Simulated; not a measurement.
# Ta on Ta(100): molecular dynamics

Aim: see how the atoms of the slab or sheet move when hot. The start is relaxed first. Runs: 60 steps of 3 fs under a Nosé-Hoover thermostat at 900 K; 100 steps of 3 fs under a Langevin thermostat at 1350 K. The slab cell is 2×2, 4 layers thick, and the adsorbate is set down on it by hand.

Program: an electronic-structure code. Level of theory: DFT PBE+D3(BJ), plane waves, PAW, scalar-relativistic, no spin polarisation. These are calculated values, not measurements.

## Step 1: Starting point

The cell holds 17 atoms (Ta17): a = 6.620 Å, b = 6.620 Å, c = 15.965 Å, α = 90.00°, β = 90.00°, γ = 90.00°.

The coordinates stand in the first input below.

## Step 2: Preparing the start

input.yaml

```yaml
accuracy: low
crystal:
  lattice:
    - [6.62, 0.0, 0.0]
    - [0.0, 6.62, 0.0]
    - [0.0, 0.0, 15.965]
  atoms:
    - { symbol: Ta, position: [0.25, 0.25, 0.062637] }
    - { symbol: Ta, position: [0.75, 0.25, 0.062637] }
    - { symbol: Ta, position: [0.25, 0.75, 0.062637] }
    - { symbol: Ta, position: [0.75, 0.75, 0.062637] }
    - { symbol: Ta, position: [0.0, 0.0, 0.1663013] }
    - { symbol: Ta, position: [0.5, 0.0, 0.1663013] }
    - { symbol: Ta, position: [0.0, 0.5, 0.1663013] }
    - { symbol: Ta, position: [0.5, 0.5, 0.1663013] }
    - { symbol: Ta, position: [0.25, 0.25, 0.2699655] }
    - { symbol: Ta, position: [0.75, 0.25, 0.2699655] }
    - { symbol: Ta, position: [0.25, 0.75, 0.2699655] }
    - { symbol: Ta, position: [0.75, 0.75, 0.2699655] }
    - { symbol: Ta, position: [0.0, 0.0, 0.3736298] }
    - { symbol: Ta, position: [0.5, 0.0, 0.3736298] }
    - { symbol: Ta, position: [0.0, 0.5, 0.3736298] }
    - { symbol: Ta, position: [0.5, 0.5, 0.3736298] }
    - { symbol: Ta, position: [0.2565155, 0.0057401, 0.5665518] }
basis:
  ecutwfc: 420.0
kpoints:
  mp_grid: { grid: [2, 2, 1] }
hamiltonian:
  xc: pbe
  dispersion: d3bj
scf:
  occupations: { method: fermi_dirac, width: 0.05 }
  lower_state_search: "off"
relax:
  f_tol: 0.08
  max_steps: 25
  adjacent_minimum: "off"
  constraints: [{ sites: [0, 1, 2, 3] }]
```

Started as:

```
$ dft run input.yaml --threads 2 --pin off --max-ram 5120MiB --backend cpu --events-out ev --progress --plain --runs-dir out
```

The program printed (excerpt; [...] marks lines left out):

```text
Warning: RAYON_NUM_THREADS=2 ignored (pool sized by the plan → 2); use --threads N
[...]
Pseudopotentials: kind: paw
Pseudopotential: Ta, paw, valence charge 13, recommended cutoff 420 eV (normal), Ta.paw
Functional definition: PBE
[...]
Crystal: 17 atoms, lattice volume = 699.657 Å³
Basis set: ecut = 420 eV, 13629 PW (Γ), exchange–correlation on 90×90×216 points (8 copies of the dense FFT grid, shifted against one another)
Bands: 133, of which v1, the nominal top of the filled ones, is band 111 counted from 1 (110 counted from 0)
Symmetry: 1 space group operations
Space group: P1 (ITA 1), of the structure as read, at distance tolerance 8.9e-5 Å
k-points: 4
[...]
SCF iter   1: F=—  HF=-168833.877298 eV  |F-HF|=—  |Δ(HF+E_count)|=         —  Δρ=1.27e-2  dr2=1.36e1  ethr=1.77e-3  ⟨swp⟩=10.0  Hψ=2492  notcnv=0
[...]
WARN: dispersion: an atom stands within reach of a switch of its C6 between two reference coordination numbers of its element: through that C6 alone, e_disp changes by 0.025 eV or more while the distances to its neighbours run over a stretch of 0.05 Å that contains this geometry (sites [...]
relax step   9: F+E_penalty+E_count = -168838.30151979 eV  Δ(F+E_penalty+E_count) = -1.680e-1 eV  max|allowed force component| = 4.129e-1 eV/Å  Δτ_max = 0.1943 Å  (7 SCF iters, dr2 threshold 1.00e-4 eV, accepted)
[...]
relax step  13: F+E_penalty+E_count = -168839.32510297 eV  Δ(F+E_penalty+E_count) = -4.407e-1 eV  max|allowed force component| = 1.923e0 eV/Å  Δτ_max = 0.1950 Å  (6 SCF iters, dr2 threshold 1.00e-4 eV, accepted)
[...]
relax step  16: F+E_penalty+E_count = -168840.80834072 eV  Δ(F+E_penalty+E_count) = -4.038e-1 eV  max|allowed force component| = 4.379e-1 eV/Å  Δτ_max = 0.1929 Å  (6 SCF iters, dr2 threshold 1.00e-4 eV, accepted)
[...]
relax step  17: F+E_penalty+E_count = -168840.96536689 eV  Δ(F+E_penalty+E_count) = -1.570e-1 eV  max|allowed force component| = 1.911e-1 eV/Å  Δτ_max = 0.2000 Å  (7 SCF iters, dr2 threshold 1.32e-5 eV, accepted)
```

## Step 3: More of the same log: start relaxed

Output, continued:

```text
preconditioner: auto → LDOS  [metal: Δε(μ)=0.060 eV  Ē_g=3.387 eV  σ=0.050 eV  W_gap=0.29  n_scr=142 (ndim 8)  ℏωp=12.9 eV  f_vac=0.438  D(μ)=13.80/eV (n_scr^D=72)  β→1.0]
relax step  18: F+E_penalty+E_count = -168840.97869586 eV  Δ(F+E_penalty+E_count) = -1.333e-2 eV  max|allowed force component| = 8.250e-2 eV/Å  Δτ_max = 0.0626 Å  (8 SCF iters, accepted)
preconditioner: auto → LDOS  [metal: Δε(μ)=0.074 eV  Ē_g=3.389 eV  σ=0.050 eV  W_gap=0.36  n_scr=142 (ndim 8)  ℏωp=12.9 eV  f_vac=0.438  D(μ)=13.31/eV (n_scr^D=72)  β→1.0]
relax step  19: F+E_penalty+E_count = -168840.97959897 eV  Δ(F+E_penalty+E_count) = -9.031e-4 eV  max|allowed force component| = 2.633e-2 eV/Å  Δτ_max = 0.0120 Å  (7 SCF iters, accepted)
NSCF: frozen V_eff on 4 k-points
the band table was solved once a step of the walk had ended and its energy, with any forces and stress, was formed, with the checks that follow a solve (2626 applications of the Hamiltonian). They found nothing against the state; the energy, forces and stress were not computed again (output.eigenvalues in the input reference)
Free energy (F): -168840.979599 eV
Harris-Foulkes:  -168840.979599 eV  (|F-HF|=6.12e-8)
Internal energy: -168840.872981 eV  (E = F + TS)
E sigma→0 (E₀):  -168840.926290 eV
Entropy (-TS):   -0.106618 eV (-6.272 meV/atom)
Fermi energy:    6.395898 eV
--- Per-component energies (eV) ---
[...]
  E_band       = -4551.649532
  E_kinetic    = 6195.177716
  E_local      = -98372.626073  (includes V_loc(G=0)·N_el)
  E_nonlocal   = 257.440377
  E_hartree    = 46364.398194
  E_xc         = -3695.461374
  E_vxc        = -3444.115661  (∫ρ·V_xc dr)
  E_paw        = -142740.819376  (= ΣΔE_a)
  E_vpaw       = -1916.320337  (= ΣTr[D̂ρ^β])
  E_aug_tail   = 0.002525  (compensation charges beyond the density's cutoff)
  E_ewald      = 23158.130532
  E_disp       = -7.115502  (pairwise vdW)
  E_smearing   = -0.106618  (= −TS)
  E_closure    = 0.000000  (closes the sum)
  Σ components = -168840.979599   (vs F -168840.979599, Δ=0.00e0)
--- Forces (eV/Å), atoms counted from 1 ---
  atom   1  Ta    -0.00005230    -0.00542337    -0.09182246
  atom   2  Ta     0.00006942    -0.00372393    -0.01769422
  atom   3  Ta    -0.00002807     0.00053647    -0.01669876
  atom   4  Ta     0.00004761    -0.00117761     0.12621797
  atom   5  Ta    -0.00117458    -0.00426780    -0.00658692
  atom   6  Ta     0.00115130    -0.00428477    -0.00637486
  atom   7  Ta    -0.00448582     0.00545801    -0.00567604
  atom   8  Ta     0.00453656     0.00550887    -0.00552243
  atom   9  Ta     0.00011702     0.00041807     0.02632688
  atom  10  Ta     0.00005305    -0.00918018    -0.00557646
  atom  11  Ta    -0.00010282     0.01095398     0.01108943
  atom  12  Ta     0.00003267     0.00666363     0.00305040
  atom  13  Ta     0.01705864     0.01084198    -0.00068627
  atom  14  Ta    -0.01718041     0.01075575    -0.00071599
  atom  15  Ta     0.01062227    -0.01344757    -0.00042354
  atom  16  Ta    -0.01076435    -0.01335930    -0.00036467
  atom  17  Ta     0.00010267     0.00376482    -0.00884964
  max |Σ_I F_I| component: 3.08e-4 eV/Å
--- Band table (eV) ---
  k-point 0: bands = ["-61.6492", "-61.6371", "-61.6269", "-61.6234", "-61.3859", "-61.3654", "-61.3653", "-61.3572", "-61.0386", "-60.9452", "-60.8760", "-60.8730", "-60.7357", "-60.7079", "-60.7078", "-60.6998", "-60.6977", "-28.4440", "-28.4105", "-28.3989", "-28.3989", "-28.3589", "-28.3589", "-28.3081", "-28.2807", "-28.2232", "-28.2226", "-28.2226", "-28.1802", "-28.1801", "-28.1210", "-28.1209", "-28.1056", "-28.0499", "-28.0007", "-28.0007", "-27.9920", "-27.9148", "-27.9148", "-27.7642", "-27.6800", "-27.6627", "-27.6326", "-27.6324", "-27.5547", "-27.5544", "-27.5490", "-27.4918", "-27.4563", "-27.3963", "-27.3960", "-27.3701", "-27.3699", "-27.2802", "-27.2691", "-27.2020", "-27.1868", "-27.0962", "-27.0776", "-27.0746", "-27.0745", "-27.0534", "-27.0143", "-27.0141", "-26.9918", "-26.9917", "-26.9412", "-26.9412", "-1.0684", "0.8845", "1.9644", "1.9645", "1.9673", "2.0355", "2.3946", "2.4836", "2.4899", "2.7812", "2.7813", "2.7896", "2.9205", "2.9207", "3.0156", "3.7027", "4.1708", "4.3133", "4.4852", "4.5788", "4.5789", "4.7325", "4.7432", "4.7437", "4.8074", "4.8607", "4.8611", "4.9373", "4.9374", "4.9884", "5.1442", "5.6421", "5.7000", "5.7004", "5.8399", "5.9569", "5.9572", "6.1092", "6.3431", "6.4329", "6.4333", "6.4899", "6.5636", "6.7601", "6.8534", "6.8536", "6.9187", "7.0056", "7.0510", "7.0513", "7.4447", "7.5071", "7.5073", "7.8728", "7.8731", "8.1402", "8.1955", "8.1956", "8.3176", "8.3516", "8.3516", "8.6286", "8.6513", "8.6515", "8.7850"]
  k-point 1: bands = ["-61.6465", "-61.6377", "-61.6268", "-61.6256", "-61.3806", "-61.3707", "-61.3631", "-61.3595", "-61.0384", "-60.9449", "-60.8754", "-60.8743", "-60.7357", "-60.7044", "-60.7036", "-60.7032", "-60.7016", "-28.3827", "-28.3824", "-28.3579", "-28.3571", "-28.3516", "-28.3430", "-28.2805", "-28.2499", "-28.2325", "-28.2180", "-28.2163", "-28.1536", "-28.1429", "-28.1359", "-28.0894", "-28.0790", "-28.0673", "-28.0642", "-28.0613", "-28.0528", "-28.0054", "-27.9610", "-27.8645", "-27.8028", "-27.6477", "-27.6411", "-27.5946", "-27.5563", "-27.5445", "-27.5152", "-27.5121", "-27.4967", "-27.3998", "-27.3956", "-27.3577", "-27.3428", "-27.2194", "-27.1423", "-27.1371", "-27.1040", "-27.0807", "-27.0780", "-27.0748", "-27.0714", "-27.0658", "-27.0647", "-27.0549", "-27.0426", "-27.0203", "-26.9796", "-26.9485", "0.0815", "0.1775", "1.5551", "1.6760", "2.5859", "2.7305", "2.7861", "2.7967", "2.8338", "2.8462", "2.9582", "3.1033", "3.2855", "3.4895", "3.5758", "3.6026", "3.6225", "3.7762", "4.1984", "4.2985", "4.4138", "4.4281", "4.4432", "4.7279", "4.7688", "4.8491", "4.8957", "4.9900", "4.9939", "5.3683", "5.3873", "5.4357", "5.4851", "5.5954", "5.6696", "5.7287", "5.7294", "5.7936", "5.9201", "5.9462", "6.0433", "6.0985", "6.3599", "6.6344", "6.6806", "6.7634", "6.7820", "6.8093", "6.9542", "7.0017", "7.1946", "7.2674", "7.4864", "7.5014", "7.5164", "7.6174", "7.7477", "7.7957", "7.8235", "7.8440", "8.0137", "8.5744", "8.5885", "8.6449", "8.7124"]
  k-point 2: bands = ["-61.6465", "-61.6376", "-61.6271", "-61.6254", "-61.3806", "-61.3708", "-61.3629", "-61.3596", "-61.0384", "-60.9449", "-60.8752", "-60.8745", "-60.7357", "-60.7044", "-60.7038", "-60.7030", "-60.7016", "-28.3827", "-28.3824", "-28.3577", "-28.3574", "-28.3517", "-28.3430", "-28.2805", "-28.2499", "-28.2324", "-28.2179", "-28.2162", "-28.1535", "-28.1428", "-28.1358", "-28.0895", "-28.0791", "-28.0673", "-28.0642", "-28.0614", "-28.0529", "-28.0054", "-27.9611", "-27.8643", "-27.8029", "-27.6476", "-27.6412", "-27.5950", "-27.5562", "-27.5439", "-27.5149", "-27.5127", "-27.4970", "-27.3992", "-27.3963", "-27.3575", "-27.3426", "-27.2195", "-27.1422", "-27.1372", "-27.1040", "-27.0807", "-27.0780", "-27.0748", "-27.0713", "-27.0660", "-27.0646", "-27.0550", "-27.0426", "-27.0203", "-26.9796", "-26.9486", "0.0814", "0.1776", "1.5554", "1.6757", "2.5858", "2.7305", "2.7862", "2.7963", "2.8342", "2.8461", "2.9582", "3.1033", "3.2847", "3.4905", "3.5760", "3.6023", "3.6228", "3.7764", "4.1983", "4.2991", "4.4140", "4.4276", "4.4427", "4.7282", "4.7687", "4.8493", "4.8949", "4.9904", "4.9932", "5.3684", "5.3868", "5.4353", "5.4849", "5.5959", "5.6700", "5.7288", "5.7300", "5.7925", "5.9196", "5.9458", "6.0435", "6.0992", "6.3599", "6.6339", "6.6823", "6.7638", "6.7825", "6.8080", "6.9550", "7.0024", "7.1954", "7.2673", "7.4863", "7.5014", "7.5165", "7.6169", "7.7468", "7.7956", "7.8236", "7.8443", "8.0138", "8.5748", "8.5882", "8.6444", "8.7132"]
  k-point 3: bands = ["-61.6451", "-61.6348", "-61.6285", "-61.6282", "-61.3769", "-61.3669", "-61.3667", "-61.3636", "-61.0383", "-60.9446", "-60.8755", "-60.8746", "-60.7357", "-60.7050", "-60.7033", "-60.7024", "-60.7021", "-28.3615", "-28.3564", "-28.3367", "-28.3365", "-28.2650", "-28.2649", "-28.2627", "-28.2441", "-28.2395", "-28.1894", "-28.1875", "-28.1875", "-28.1706", "-28.1534", "-28.1534", "-28.1131", "-28.1131", "-28.0602", "-28.0522", "-28.0311", "-27.9655", "-27.9545", "-27.9543", "-27.9145", "-27.6408", "-27.6407", "-27.6290", "-27.6025", "-27.5513", "-27.5513", "-27.4449", "-27.4377", "-27.4019", "-27.4014", "-27.3784", "-27.3501", "-27.2335", "-27.1503", "-27.1361", "-27.1361", "-27.1169", "-27.0735", "-27.0734", "-27.0630", "-27.0583", "-27.0480", "-27.0479", "-27.0100", "-27.0082", "-26.9502", "-26.9502", "0.9923", "1.1711", "1.1807", "1.1809", "2.4868", "2.7305", "2.7324", "2.7328", "3.4226", "3.5771", "3.7005", "3.7005", "3.8027", "3.9285", "3.9288", "3.9771", "4.0506", "4.1338", "4.1545", "4.1552", "4.1979", "4.4251", "4.4487", "4.4491", "4.5261", "4.5271", "4.5411", "4.6016", "4.9846", "4.9848", "5.0113", "5.0132", "5.2096", "5.2346", "5.2347", "5.2840", "5.3406", "5.3876", "5.5726", "5.5735", "5.6393", "5.7205", "5.8381", "5.8383", "5.9405", "6.5373", "6.6075", "6.6077", "6.7250", "6.8509", "6.8746", "6.8757", "6.8757", "7.0858", "7.0860", "7.2214", "7.3225", "7.6304", "7.6309", "7.6834", "8.0389", "8.1573", "8.3831", "8.3842", "8.6946"]
--- Relaxed structure (19 steps of the walk, 19 accepted, 0 SCFs on fresh bases) ---
  F+E_penalty+E_count = -168840.97959897 eV   max|allowed force component| = 2.633e-2 eV/Å
  atoms:
    - { symbol: Ta, position: [0.25, 0.25, 0.06263700000000001] }
    - { symbol: Ta, position: [0.7499999999999999, 0.25, 0.06263700000000001] }
    - { symbol: Ta, position: [0.25, 0.7499999999999999, 0.06263700000000001] }
    - { symbol: Ta, position: [0.7499999999999999, 0.7499999999999999, 0.06263700000000001] }
    - { symbol: Ta, position: [-0.000785588075420975, -0.0007876959850380065, 0.1546587583288027] }
    - { symbol: Ta, position: [0.5007864436561251, -0.0007869867608082139, 0.1546575349898039] }
    - { symbol: Ta, position: [-0.0007221968059365307, 0.5006469576707308, 0.1546327022059004] }
    - { symbol: Ta, position: [0.5007222095327742, 0.5006458253829615, 0.15463179168197913] }
    - { symbol: Ta, position: [0.24999995970001415, 0.24988998223352418, 0.25522103088366294] }
    - { symbol: Ta, position: [0.7499998218324334, 0.2500878324032181, 0.25829290187961035] }
    - { symbol: Ta, position: [0.2500034951103287, 0.7497431496010974, 0.25819632959071637] }
    - { symbol: Ta, position: [0.750000149457052, 0.7497929567482527, 0.26122916125505796] }
    - { symbol: Ta, position: [0.007038969061560603, 0.006985241041632191, 0.35928303533885964] }
    - { symbol: Ta, position: [0.49296463158406195, 0.006988324690005272, 0.3592841551393821] }
    - { symbol: Ta, position: [0.007237811467402981, 0.4927412348910934, 0.359372421263325] }
    - { symbol: Ta, position: [0.49276620811763067, 0.49273802090199187, 0.3593728897189197] }
    - { symbol: Ta, position: [0.24999847159765146, 0.24962999325562077, 0.4439109517527914] }
```

Run time: 3.1 min. Hardware: 2 threads of Arm Neoverse V2, shared host; peak memory 1.3 GiB.

Relaxation path:

| step | energy from step 1 (eV/cell) | largest force component (eV/Å) |
| --- | --- | --- |
| 1 | 0.0000 | 2.7116 |
| 2 | -0.8793 | 3.6846 |
| 3 | -1.6539 | 3.9472 |
| 4 | -2.5250 | 3.8399 |
| 5 | -3.3291 | 2.9691 |
| 6 | -3.8301 | 1.3603 |
| 7 | -4.2454 | 0.8148 |
| 8 | -4.5542 | 0.7348 |
| 9 | -4.7222 | 0.4129 |
| 10 | -4.8439 | 0.6579 |
| 11 | -5.0162 | 1.1134 |
| 12 | -5.3051 | 1.5979 |
| 13 | -5.7458 | 1.9233 |
| 14 | -6.2678 | 2.1516 |
| 15 | -6.8252 | 1.6716 |
| 16 | -7.2290 | 0.4379 |
| 17 | -7.3860 | 0.1911 |
| 18 | -7.3993 | 0.0825 |
| 19 | -7.4003 | 0.0263 |

Step 1 is the start. 4 atoms are held fixed.

Largest move: Ta17, 2.54 Å.

(Part 1 of 3 ends here.)
